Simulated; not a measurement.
# C5H9NO (N-methylpyrrolidone (NMP)): CCSD/STO-6G (sfX2C, density fitting with def2-universal-jkfit, cc-pVTZ-rifit for correlation, accuracy low, start density atoms), part 2 of 2

The steps go on from the part before.

### 3 The doublet anion

Input file in.yaml:

```yaml
crystal:
  periodic: [false, false, false]
  atoms:
    - {symbol: C, position_ang: [-0.441180, -1.714950, -1.181340]}
    - {symbol: "N", position_ang: [-0.155430, -0.517020, -0.450170]}
    - {symbol: C, position_ang: [0.883280, -0.449300, 0.547320]}
    - {symbol: C, position_ang: [0.944530, 1.040880, 0.890770]}
    - {symbol: C, position_ang: [-0.456630, 1.545550, 0.568860]}
    - {symbol: C, position_ang: [-0.985660, 0.561950, -0.457270]}
    - {symbol: O, position_ang: [-1.975570, 0.686800, -1.144780]}
    - {symbol: H, position_ang: [-1.291970, -1.514500, -1.832080]}
    - {symbol: H, position_ang: [0.416840, -2.016470, -1.789490]}
    - {symbol: H, position_ang: [-0.694990, -2.542020, -0.508100]}
    - {symbol: H, position_ang: [0.625200, -1.062180, 1.423320]}
    - {symbol: H, position_ang: [1.829820, -0.828310, 0.150620]}
    - {symbol: H, position_ang: [1.675140, 1.532150, 0.244480]}
    - {symbol: H, position_ang: [1.245770, 1.212450, 1.924020]}
    - {symbol: H, position_ang: [-0.495200, 2.561620, 0.178100]}
    - {symbol: H, position_ang: [-1.123940, 1.503340, 1.435720]}
basis:
  gaussian:
    orbitals: STO-6G.json
    fitting: {mean_field: def2-universal-jkfit, correlation: cc-pVTZ-rifit}
output: {orbitals: {seedname: orbitals}}
hamiltonian: {pseudopotentials: {relativity: scalar}}
magnetization: {spin_polarized: true, initial_magnetization: 1}
relax: {max_steps: 60}
accuracy: low
correlation: {method: ccsd}
total_charge: -1
```

The basis set STO-6G is read from a file made from the Basis Set Exchange's data (not shown).

Run with:

```console
$ dft run in.yaml --threads 1 --pin off --max-ram 3480MiB --events-out events.jsonl --progress --plain --runs-dir runs
```

Standard output:

```text
Warning: RAYON_NUM_THREADS=1 ignored (pool sized by the plan → 1); use --threads N
The last accepted step is kept in runs//last_step.txt (removed where the run ends without a failure and the disk answers)
Functional definition: HF
  name "HF"
  exchange = exact_x
  correlation = 0
691 factors; integrals over basis functions are off by at most 3.1e-3 eV
837 factors; integrals over basis functions are off by at most 8.1e-4 eV
mean field evaluation 1: about -8779.4951 eV, gradient 2.5e1 eV
mean field evaluation 2: about -8783.8977 eV, gradient 9.9e0 eV
mean field evaluation 4: about -8784.5814 eV, gradient 1.0e0 eV
mean field evaluation 8: about -8784.6130 eV, gradient 1.6e-6 eV
mean field -8784.61301490 eV, -322.8285738731 hartree, gradient 1.6e-6 eV, S^2 0.754649; 0 other end points of the search recorded, 0 dependent functions left out
7 core orbitals not correlated: weight in the atoms' cores, before any rotation towards them, 1.000 or more for the frozen orbitals, at most 0.000 for the correlated occupied ones
reference -8784.61301490 eV, -322.8285738731 hartree; 21, 20 occupied and 16, 17 virtual orbitals, 837 factors
second order -8.55223392 eV of doubles, -0.00000000 eV of singles
cycle   1  -10.14598145 eV  change    -1.6e0 eV  update   1.0e-1
cycle   2  -10.85210985 eV  change   -7.1e-1 eV  update   3.6e-2
cycle   3  -10.96636234 eV  change   -1.1e-1 eV  update   1.3e-2
cycle   4  -10.97352107 eV  change   -7.2e-3 eV  update   4.3e-3
cycle   5  -10.97232836 eV  change    1.2e-3 eV  update   1.9e-3
cycle   6  -10.97198548 eV  change    3.4e-4 eV  update   8.8e-4
cycle   7  -10.97171868 eV  change    2.7e-4 eV  update   3.6e-4
cycle   8  -10.97161608 eV  change    1.0e-4 eV  update   1.8e-4
cycle   9  -10.97168398 eV  change   -6.8e-5 eV  update   7.5e-5
cycle  10  -10.97170117 eV  change   -1.7e-5 eV  update   4.2e-5
cycle  11  -10.97170748 eV  change   -6.3e-6 eV  update   2.1e-5
cycle  12  -10.97170666 eV  change    8.3e-7 eV  update   8.8e-6
cycle  13  -10.97170637 eV  change    2.8e-7 eV  update   5.1e-6
cycle  14  -10.97171120 eV  change   -4.8e-6 eV  update   2.6e-6
the calculation of the forces begins
relax step   1: F+E_penalty+E_count = -8795.58472610 eV  Δ(F+E_penalty+E_count) = +0.000e0 eV  max|allowed force component| = 8.410e0 eV/Å  Δτ_max = 0.0000 Å  (44 SCF iters, accepted)
these checks for a lower state are left out or cut short: starts, cluster_reference, orbital_swaps, neighbouring_geometries, increment
691 factors; integrals over basis functions are off by at most 3.5e-3 eV
837 factors; integrals over basis functions are off by at most 8.2e-4 eV
mean field evaluation 16: about -8785.2434 eV, gradient 5.4e0 eV
mean field -8785.53603467 eV, -322.8624942240 hartree, gradient 1.0e-6 eV, S^2 0.755822; 0 other end points of the search recorded, 0 dependent functions left out
7 core orbitals not correlated: weight in the atoms' cores, before any rotation towards them, 1.000 or more for the frozen orbitals, at most 0.000 for the correlated occupied ones
reference -8785.53603467 eV, -322.8624942240 hartree; 21, 20 occupied and 16, 17 virtual orbitals, 837 factors
second order -9.15718461 eV of doubles, -0.00000000 eV of singles
cycle   1  -10.83046811 eV  change    -1.7e0 eV  update   1.1e-1
cycle   2  -11.58286536 eV  change   -7.5e-1 eV  update   3.9e-2
cycle   3  -11.73483558 eV  change   -1.5e-1 eV  update   1.6e-2
cycle   4  -11.74622632 eV  change   -1.1e-2 eV  update   5.4e-3
cycle   5  -11.74500388 eV  change    1.2e-3 eV  update   2.5e-3
cycle   6  -11.74440464 eV  change    6.0e-4 eV  update   1.2e-3
cycle   7  -11.74401504 eV  change    3.9e-4 eV  update   5.4e-4
cycle   8  -11.74389738 eV  change    1.2e-4 eV  update   2.8e-4
cycle   9  -11.74403183 eV  change   -1.3e-4 eV  update   1.3e-4
cycle  10  -11.74406869 eV  change   -3.7e-5 eV  update   7.2e-5
cycle  11  -11.74407863 eV  change   -9.9e-6 eV  update   3.7e-5
cycle  12  -11.74407158 eV  change    7.0e-6 eV  update   1.3e-5
cycle  13  -11.74407229 eV  change   -7.1e-7 eV  update   5.8e-6
cycle  14  -11.74407881 eV  change   -6.5e-6 eV  update   2.5e-6
cycle  15  -11.74408244 eV  change   -3.6e-6 eV  update   1.0e-6
the calculation of the forces begins
relax step   2: F+E_penalty+E_count = -8797.28011711 eV  Δ(F+E_penalty+E_count) = -1.695e0 eV  max|allowed force component| = 2.238e0 eV/Å  Δτ_max = 0.1985 Å  (37 SCF iters, accepted)
these checks for a lower state are left out or cut short: starts, cluster_reference, orbital_swaps, neighbouring_geometries, increment
691 factors; integrals over basis functions are off by at most 3.6e-3 eV
837 factors; integrals over basis functions are off by at most 8.3e-4 eV
mean field -8785.55426683 eV, -322.8631642433 hartree, gradient 2.1e-6 eV, S^2 0.756942; 0 other end points of the search recorded, 0 dependent functions left out
7 core orbitals not correlated: weight in the atoms' cores, before any rotation towards them, 1.000 or more for the frozen orbitals, at most 0.000 for the correlated occupied ones
reference -8785.55426683 eV, -322.8631642433 hartree; 21, 20 occupied and 16, 17 virtual orbitals, 837 factors
second order -9.40931183 eV of doubles, -0.00000000 eV of singles
cycle   1  -11.11936173 eV  change    -1.7e0 eV  update   1.1e-1
cycle   2  -11.89127462 eV  change   -7.7e-1 eV  update   4.1e-2
cycle   3  -12.06155538 eV  change   -1.7e-1 eV  update   1.8e-2
cycle   4  -12.07626183 eV  change   -1.5e-2 eV  update   6.6e-3
cycle   5  -12.07513087 eV  change    1.1e-3 eV  update   3.2e-3
cycle   6  -12.07438905 eV  change    7.4e-4 eV  update   1.6e-3
cycle   7  -12.07387755 eV  change    5.1e-4 eV  update   7.6e-4
cycle   8  -12.07378440 eV  change    9.3e-5 eV  update   4.0e-4
cycle   9  -12.07401896 eV  change   -2.3e-4 eV  update   1.9e-4
cycle  10  -12.07406024 eV  change   -4.1e-5 eV  update   9.8e-5
cycle  11  -12.07406633 eV  change   -6.1e-6 eV  update   4.5e-5
cycle  12  -12.07405578 eV  change    1.1e-5 eV  update   1.6e-5
cycle  13  -12.07405934 eV  change   -3.6e-6 eV  update   7.4e-6
cycle  14  -12.07406810 eV  change   -8.8e-6 eV  update   3.2e-6
cycle  15  -12.07407288 eV  change   -4.8e-6 eV  update   1.3e-6
the calculation of the forces begins
relax step   3: F+E_penalty+E_count = -8797.62833971 eV  Δ(F+E_penalty+E_count) = -3.482e-1 eV  max|allowed force component| = 1.105e0 eV/Å  Δτ_max = 0.1813 Å  (42 SCF iters, accepted)
[... from here on, the SCF cycles and remarks between the steps are left out ...]
relax step   4: F+E_penalty+E_count = -8797.95116038 eV  Δ(F+E_penalty+E_count) = -3.228e-1 eV  max|allowed force component| = 2.606e0 eV/Å  Δτ_max = 0.1949 Å  (49 SCF iters, accepted)
relax step   5: F+E_penalty+E_count = -8798.15716137 eV  Δ(F+E_penalty+E_count) = -2.060e-1 eV  max|allowed force component| = 3.058e0 eV/Å  Δτ_max = 0.1949 Å  (48 SCF iters, accepted)
relax step   6: F+E_penalty+E_count = -8798.31437022 eV  Δ(F+E_penalty+E_count) = -1.572e-1 eV  max|allowed force component| = 1.679e0 eV/Å  Δτ_max = 0.1420 Å  (40 SCF iters, accepted)
relax step   7: F+E_penalty+E_count = -8798.36291854 eV  Δ(F+E_penalty+E_count) = -4.855e-2 eV  max|allowed force component| = 3.749e-1 eV/Å  Δτ_max = 0.0628 Å  (39 SCF iters, accepted)
relax step   8: F+E_penalty+E_count = -8798.37742292 eV  Δ(F+E_penalty+E_count) = -1.450e-2 eV  max|allowed force component| = 2.942e-1 eV/Å  Δτ_max = 0.1221 Å  (38 SCF iters, accepted)
relax step   9: F+E_penalty+E_count = -8798.38593314 eV  Δ(F+E_penalty+E_count) = -8.510e-3 eV  max|allowed force component| = 1.845e-1 eV/Å  Δτ_max = 0.0654 Å  (37 SCF iters, accepted)
relax step  10: F+E_penalty+E_count = -8798.39186093 eV  Δ(F+E_penalty+E_count) = -5.928e-3 eV  max|allowed force component| = 1.738e-1 eV/Å  Δτ_max = 0.0998 Å  (37 SCF iters, accepted)
relax step  11: F+E_penalty+E_count = -8798.39681737 eV  Δ(F+E_penalty+E_count) = -4.956e-3 eV  max|allowed force component| = 1.855e-1 eV/Å  Δτ_max = 0.0764 Å  (39 SCF iters, accepted)
relax step  12: F+E_penalty+E_count = -8798.40368813 eV  Δ(F+E_penalty+E_count) = -6.871e-3 eV  max|allowed force component| = 2.624e-1 eV/Å  Δτ_max = 0.1276 Å  (40 SCF iters, accepted)
relax step  13: F+E_penalty+E_count = -8798.40970911 eV  Δ(F+E_penalty+E_count) = -6.021e-3 eV  max|allowed force component| = 5.524e-1 eV/Å  Δτ_max = 0.1790 Å  (39 SCF iters, accepted)
relax step  14: F+E_penalty+E_count = -8798.41592396 eV  Δ(F+E_penalty+E_count) = -6.215e-3 eV  max|allowed force component| = 3.917e-1 eV/Å  Δτ_max = 0.0790 Å  (42 SCF iters, accepted)
relax step  15: F+E_penalty+E_count = -8798.42366614 eV  Δ(F+E_penalty+E_count) = -7.742e-3 eV  max|allowed force component| = 3.946e-1 eV/Å  Δτ_max = 0.1840 Å  (40 SCF iters, accepted)
relax step  16: F+E_penalty+E_count = -8798.42889576 eV  Δ(F+E_penalty+E_count) = -5.230e-3 eV  max|allowed force component| = 2.702e-1 eV/Å  Δτ_max = 0.0792 Å  (39 SCF iters, accepted)
relax step  17: F+E_penalty+E_count = -8798.43574969 eV  Δ(F+E_penalty+E_count) = -6.854e-3 eV  max|allowed force component| = 5.555e-2 eV/Å  Δτ_max = 0.0903 Å  (37 SCF iters, accepted)
relax step  18: F+E_penalty+E_count = -8798.43843950 eV  Δ(F+E_penalty+E_count) = -2.690e-3 eV  max|allowed force component| = 7.676e-2 eV/Å  Δτ_max = 0.0960 Å  (41 SCF iters, accepted)
relax step  19: F+E_penalty+E_count = -8798.43955099 eV  Δ(F+E_penalty+E_count) = -1.111e-3 eV  max|allowed force component| = 7.588e-2 eV/Å  Δτ_max = 0.0509 Å  (40 SCF iters, accepted)
relax step  20: F+E_penalty+E_count = -8798.44012361 eV  Δ(F+E_penalty+E_count) = -5.726e-4 eV  max|allowed force component| = 3.501e-2 eV/Å  Δτ_max = 0.0240 Å  (36 SCF iters, accepted)
relax step  21: F+E_penalty+E_count = -8798.44031258 eV  Δ(F+E_penalty+E_count) = -1.890e-4 eV  max|allowed force component| = 2.795e-2 eV/Å  Δτ_max = 0.0156 Å  (36 SCF iters, accepted)
relax step  22: F+E_penalty+E_count = -8798.44039952 eV  Δ(F+E_penalty+E_count) = -8.695e-5 eV  max|allowed force component| = 1.370e-2 eV/Å  Δτ_max = 0.0104 Å  (33 SCF iters, accepted)
these checks for a lower state are left out or cut short: starts, cluster_reference, orbital_swaps, neighbouring_geometries, increment
691 factors; integrals over basis functions are off by at most 3.4e-3 eV
837 factors; integrals over basis functions are off by at most 8.5e-4 eV
mean field -8786.20865118 eV, -322.8872124247 hartree, gradient 2.6e-6 eV, S^2 0.761225; 0 other end points of the search recorded, 0 dependent functions left out
7 core orbitals not correlated: weight in the atoms' cores, before any rotation towards them, 1.000 or more for the frozen orbitals, at most 0.000 for the correlated occupied ones
reference -8786.20865118 eV, -322.8872124247 hartree; 21, 20 occupied and 16, 17 virtual orbitals, 837 factors
second order -9.42181392 eV of doubles, -0.00000000 eV of singles
cycle   1  -11.17340573 eV  change    -1.8e0 eV  update   1.1e-1
cycle   2  -12.01947663 eV  change   -8.5e-1 eV  update   5.0e-2
cycle   3  -12.21400139 eV  change   -1.9e-1 eV  update   2.4e-2
cycle   4  -12.23453280 eV  change   -2.1e-2 eV  update   1.2e-2
cycle   5  -12.23262593 eV  change    1.9e-3 eV  update   4.4e-3
cycle   6  -12.23178961 eV  change    8.4e-4 eV  update   1.5e-3
cycle   7  -12.23129854 eV  change    4.9e-4 eV  update   6.9e-4
cycle   8  -12.23150234 eV  change   -2.0e-4 eV  update   3.0e-4
cycle   9  -12.23179427 eV  change   -2.9e-4 eV  update   1.6e-4
cycle  10  -12.23178680 eV  change    7.5e-6 eV  update   7.7e-5
cycle  11  -12.23177557 eV  change    1.1e-5 eV  update   4.7e-5
cycle  12  -12.23174676 eV  change    2.9e-5 eV  update   3.1e-5
cycle  13  -12.23176542 eV  change   -1.9e-5 eV  update   1.5e-5
cycle  14  -12.23177027 eV  change   -4.9e-6 eV  update   6.9e-6
cycle  15  -12.23177038 eV  change   -1.0e-7 eV  update   3.5e-6
cycle  16  -12.23176820 eV  change    2.2e-6 eV  update   1.7e-6
cycle  17  -12.23176693 eV  change    1.3e-6 eV  update   7.8e-7
the calculation of the forces begins
relax step  23: F+E_penalty+E_count = -8798.44041811 eV  Δ(F+E_penalty+E_count) = -1.859e-5 eV  max|allowed force component| = 5.712e-3 eV/Å  Δτ_max = 0.0038 Å  (32 SCF iters, accepted)
691 factors; integrals over basis functions are off by at most 3.4e-3 eV
837 factors; integrals over basis functions are off by at most 8.5e-4 eV
mean field evaluation 128: about -8785.9080 eV, gradient 3.2e0 eV
mean field -8786.20865118 eV, -322.8872124247 hartree, gradient 2.6e-6 eV, S^2 0.761225; 2 other end points of the search recorded, 0 dependent functions left out
mean field evaluation 160: about -8786.2087 eV, gradient 2.6e-6 eV
determinant -8786.20865118 eV, -322.8872124247 hartree, with singles and doubles -8798.44127711 eV, -323.3367531360 hartree
determinant -8783.78449891 eV, -322.7981264718 hartree, with singles and doubles -8795.19099562 eV, -323.2173074946 hartree
7 core orbitals not correlated: weight in the atoms' cores, before any rotation towards them, 1.000 or more for the frozen orbitals, at most 0.000 for the correlated occupied ones
reference -8786.20865118 eV, -322.8872124247 hartree; 21, 20 occupied and 16, 17 virtual orbitals, 837 factors
second order -9.42181392 eV of doubles, -0.00000000 eV of singles
cycle   1  -12.23219872 eV  change    4.3e-4 eV  update   1.5e-3
cycle   2  -12.23159768 eV  change    6.0e-4 eV  update   9.9e-4
cycle   3  -12.23093610 eV  change    6.6e-4 eV  update   5.9e-4
cycle   4  -12.23102935 eV  change   -9.3e-5 eV  update   2.2e-4
cycle   5  -12.23148560 eV  change   -4.6e-4 eV  update   1.1e-4
cycle   6  -12.23178373 eV  change   -3.0e-4 eV  update   4.9e-5
cycle   7  -12.23186789 eV  change   -8.4e-5 eV  update   3.2e-5
cycle   8  -12.23179028 eV  change    7.8e-5 eV  update   2.0e-5
cycle   9  -12.23176403 eV  change    2.6e-5 eV  update   7.4e-6
cycle  10  -12.23175935 eV  change    4.7e-6 eV  update   3.7e-6
cycle  11  -12.23176505 eV  change   -5.7e-6 eV  update   2.0e-6
cycle  12  -12.23176697 eV  change   -1.9e-6 eV  update   7.6e-7
the calculation of the forces begins
Total energy: -8798.44041815 eV, -323.3367215697 hartree
Relativity: scalar
Atom 0 at    -0.381865    -1.654991    -1.344864 Å, force    -0.001435     0.001723     0.000092 eV/Å
Atom 1 at     0.082034    -0.258197    -0.940528 Å, force     0.000718     0.000512     0.001499 eV/Å
Atom 2 at     0.897352    -0.430853     0.354010 Å, force     0.000014     0.000037     0.000278 eV/Å
Atom 3 at     0.888319     1.007776     0.997958 Å, force     0.000669     0.000606     0.000631 eV/Å
Atom 4 at    -0.434637     1.689050     0.450752 Å, force     0.000598    -0.004121    -0.001712 eV/Å
Atom 5 at    -1.226875     0.589517    -0.432567 Å, force    -0.005713    -0.001116     0.000904 eV/Å
Atom 6 at    -2.177149    -0.100810     0.158412 Å, force     0.004782     0.003037    -0.003166 eV/Å
Atom 7 at    -0.944807    -1.583584    -2.301158 Å, force    -0.000284    -0.000166     0.000571 eV/Å
Atom 8 at     0.485977    -2.335019    -1.510190 Å, force     0.000434    -0.000330     0.000187 eV/Å
Atom 9 at    -1.058511    -2.133603    -0.595761 Å, force     0.000205    -0.001578    -0.000250 eV/Å
Atom 10 at     0.435995    -1.158533     1.069059 Å, force     0.000803    -0.000135     0.000082 eV/Å
Atom 11 at     1.937459    -0.787179     0.150121 Å, force    -0.000032     0.000025    -0.000248 eV/Å
Atom 12 at     1.796616     1.569275     0.689582 Å, force    -0.000700    -0.000106     0.000641 eV/Å
Atom 13 at     0.905086     0.945574     2.107617 Å, force    -0.000172     0.000006    -0.000553 eV/Å
Atom 14 at    -0.147860     2.583202    -0.148241 Å, force    -0.000713     0.000471     0.000155 eV/Å
Atom 15 at    -1.057123     2.058366     1.295778 Å, force     0.000825     0.001135     0.000890 eV/Å
Dipole moment:     0.682469    -0.212471     0.293882 e Å
```

Run time: 4.7 min. Hardware: 1 thread of Arm Neoverse V2, shared host; peak memory 0.64 GiB.

Steps, from the record of the run:

| step | energy from the first frame kept (eV) | largest force (eV/Å) |
| --- | --- | --- |
| 1 | 0.0000 | 10.3184 |
| 2 | -1.6954 | 2.4935 |
| 3 | -2.0436 | 1.6700 |
| 4 | -2.3664 | 2.9456 |
| 5 | -2.5724 | 3.3192 |
| 6 | -2.7296 | 1.7896 |
| 7 | -2.7782 | 0.4817 |
| 8 | -2.7927 | 0.3242 |
| 9 | -2.8012 | 0.2098 |
| 10 | -2.8071 | 0.2102 |
| 11 | -2.8121 | 0.2128 |
| 12 | -2.8190 | 0.2792 |
| 13 | -2.8250 | 0.6127 |
| 14 | -2.8312 | 0.4509 |
| 15 | -2.8389 | 0.4591 |
| 16 | -2.8442 | 0.3328 |
| 17 | -2.8510 | 0.0708 |
| 18 | -2.8537 | 0.0871 |
| 19 | -2.8548 | 0.0935 |
| 20 | -2.8554 | 0.0426 |
| 21 | -2.8556 | 0.0353 |
| 22 | -2.8557 | 0.0143 |
| 23 | -2.8557 | 0.0065 |

After the run. Bond lengths: C1–N2 1.526 Å, N2–C3 1.540 Å, C3–C4 1.576 Å, C4–C5 1.585 Å, N2–C6 1.640 Å, C5–C6 1.618 Å, C6–O7 1.315 Å, C1–H8 1.112 Å, C1–H9 1.115 Å, C1–H10 1.117 Å, C3–H11 1.120 Å, C3–H12 1.118 Å, C4–H13 1.111 Å, C4–H14 1.112 Å, C5–H15 1.114 Å, C5–H16 1.113 Å. Some angles: C1–N2–C3 106.3°, C1–N2–C6 108.2°, C3–N2–C6 102.7°, N2–C3–C4 103.8°, C3–C4–C5 104.8°, C4–C5–C6 107.8°, N2–C6–C5 97.4°, N2–C6–O7 116.4°, C5–C6–O7 117.7°, N2–C1–H8 108.8°.

### 4 Summary of results

What follows sums up all 2 parts.

At CCSD/STO-6G (sfX2C, density fitting with def2-universal-jkfit, cc-pVTZ-rifit for correlation, accuracy low, start density atoms), 7 core orbitals frozen:

```
                                                                 quantity          value
                                  singlet C5H9NO: total energy at the end  -323.58722 Eh
                       singlet C5H9NO: dipole moment (correlated density)         2.03 D
                      singlet C5H9NO: HOMO energy (Hartree–Fock orbitals)       -7.92 eV
                      singlet C5H9NO: LUMO energy (Hartree–Fock orbitals)        7.85 eV
                    singlet C5H9NO: HOMO–LUMO gap (Hartree–Fock orbitals)       15.77 eV
              singlet C5H9NO: correlation energy (7 core orbitals frozen)     -484.2 mEh
                                            singlet C5H9NO: T1 diagnostic          0.011
                                   doublet anion: total energy at the end  -323.33672 Eh
doublet anion: HOMO energy (Hartree–Fock orbitals) (highest over α and β)        2.13 eV
 doublet anion: LUMO energy (Hartree–Fock orbitals) (lowest over α and β)       16.92 eV
               doublet anion: correlation energy (7 core orbitals frozen)     -449.5 mEh
                         doublet anion: ⟨S²⟩ of the reference determinant          0.761
                                             doublet anion: T1 diagnostic          0.018
   adiabatic electron affinity (to the doublet anion, no zero-point term)      -6.816 eV
```

In words: The adiabatic electron affinity (to the doublet anion, no zero-point term) is −6.82 eV (−157 kcal/mol). A negative value puts this state of the anion above the relaxed parent: the electron is not bound at this level, and such a value depends on the basis. In a minimal basis such a difference can be off by several eV, whatever the method. The restricted solution (singlet C5H9NO) is unstable to spin breaking: an unrestricted one lies lower. The optimisation (singlet C5H9NO) took 11 steps and changed the energy by -0.721 eV. The accuracy setting (singlet C5H9NO) is loose, so the last digits carry no meaning.
